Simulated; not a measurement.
# CH8AlSbSi: vertical energies of changing the electron count, by script

The task is vertical energies of changing the electron count, for CH8AlSbSi.

All numbers are computed with an electronic-structure code through its Python package. Level of theory: PBE0/def2-SVP.

## (1) The system

Bond lengths: C1–Si2 1.811 Å, Si2–Al3 2.344 Å, Si2–Sb4 2.534 Å, C1–H5 1.119 Å, C1–H6 1.110 Å, C1–H7 1.150 Å, Si2–H8 1.440 Å, Al3–H9 1.559 Å, Al3–H10 1.641 Å, Sb4–H11 1.743 Å, Sb4–H12 1.819 Å. Angles (14 of 18 angles, heavy atoms first): C1–Si2–Al3 109.2°, C1–Si2–Sb4 108.8°, Al3–Si2–Sb4 108.2°, C1–Si2–H8 111.5°, Al3–Si2–H8 107.9°, Sb4–Si2–H8 111.2°, Si2–C1–H5 111.5°, Si2–C1–H6 114.2°, Si2–C1–H7 110.0°, Si2–Al3–H9 121.8°, Si2–Al3–H10 118.7°, Si2–Sb4–H11 91.8°, Si2–Sb4–H12 89.7°, H5–C1–H6 109.9°.

The script holds or builds the structure itself.

## (2) The code

Input file ch8alsbsi_ip.py:

```python
"""Vertical ionisation energy of CH8AlSbSi."""

import dft
from ase import Atoms


def energy(molecule, charge=0, unpaired=0):
    calc = (
        molecule.calculation()
        .basis(gaussian="def2-SVP")
        .functional("pbe0")
    )
    if charge:
        calc = calc.charge(charge)
    if unpaired:
        calc = calc.spin("collinear", total=unpaired)
    return calc.run(threads=1, backend="cpu").report["free_energy_ev"]


def main() -> None:
    atoms = Atoms(["C", "Si", "Al", "Sb", "H", "H", "H", "H", "H", "H", "H", "H"], positions=[
        (-1.217, 0.8346, 0.2513),
        (-0.2252, -0.5041, -0.4581),
        (1.6036, 0.4151, -1.601),
        (0.6639, -1.9482, 1.4249),
        (-2.1344, 0.4416, 0.7568),
        (-0.6579, 1.4966, 0.9452),
        (-1.5948, 1.5297, -0.5835),
        (-0.9877, -1.2854, -1.3977),
        (1.4157, 1.4102, -2.7859),
        (3.1177, 0.0589, -1.0785),
        (1.0816, -0.5481, 2.3756),
        (-0.9885, -1.9562, 2.1848),
    ])
    molecule = dft.Crystal.molecule_from_ase(atoms)

    # total-energy differences at one geometry
    parent = energy(molecule, 0, 0)
    cation = energy(molecule, 1, 1)
    print(f"E(N)   = {parent:.5f} eV")
    print(f"E(N-1) = {cation:.5f} eV  (1 unpaired)")
    print(f"vertical ionisation energy {cation - parent:.3f} eV")


if __name__ == "__main__":
    main()
```

## (3) The calls as engine input

The package turns the script's settings into the engine's input (first run):

```yaml
crystal:
  periodic: [false, false, false]
  atoms:
    - { symbol: C, position_ang: [-1.217, 0.8346, 0.2513] }
    - { symbol: Si, position_ang: [-0.2252, -0.5041, -0.4581] }
    - { symbol: Al, position_ang: [1.6036, 0.4151, -1.601] }
    - { symbol: Sb, position_ang: [0.6639, -1.9482, 1.4249] }
    - { symbol: H, position_ang: [-2.1344, 0.4416, 0.7568] }
    - { symbol: H, position_ang: [-0.6579, 1.4966, 0.9452] }
    - { symbol: H, position_ang: [-1.5948, 1.5297, -0.5835] }
    - { symbol: H, position_ang: [-0.9877, -1.2854, -1.3977] }
    - { symbol: H, position_ang: [1.4157, 1.4102, -2.7859] }
    - { symbol: H, position_ang: [3.1177, 0.0589, -1.0785] }
    - { symbol: H, position_ang: [1.0816, -0.5481, 2.3756] }
    - { symbol: H, position_ang: [-0.9885, -1.9562, 2.1848] }
basis:
  gaussian:
    orbitals: def2-SVP
hamiltonian:
  xc: pbe0
```

## (4) Launch

The run is started by

```console
$ python ch8alsbsi_ip.py
```

The log of the run:

```text
E(N)   = -22165.62499 eV
E(N-1) = -22157.11446 eV  (1 unpaired)
vertical ionisation energy 8.511 eV
```

It took 22 s on 1 thread of Arm Neoverse V1, shared host; peak memory 0.46 GiB.

## (5) What changed from run to run

The engine's inputs for the other runs:

Run 2, against run 1:

```diff
@@ -20,0 +21,4 @@
+magnetization:
+  spin_polarized: true
+  initial_magnetization: 1.0
+total_charge: 1.0
```

## (6) Run by run

From the records of these 2 runs:

```
run                system  unpaired or total moment  energy (eV)  <S²>  SCF cycles  CPU time (s)
  1             CH8AlSbSi                   not set  -22165.6250  0.00          17           5.5
  2  CH8AlSbSi, charge +1                         1  -22157.1145  0.76          34            16
```

Totals carry meaning only in balanced differences at one level of theory.

## (7) Summary of results

| quantity | value |
| --- | --- |
| vertical ionisation energy | 8.511 eV |
| runs compared | 2 |

In words: The ionisation energy is a difference of two total energies at the neutral geometry. At this unrelaxed geometry removing an electron costs 8.51 eV. The geometry is a force-field or estimated start, not a minimum of this method, and the basis set is short of its limit. All parts are taken at fixed geometry, without zero-point energy. At an unrelaxed start these energies can be a whole eV from those at the minimum, and a small affinity can change sign. def2 sets replace the cores of elements past krypton by effective core potentials.
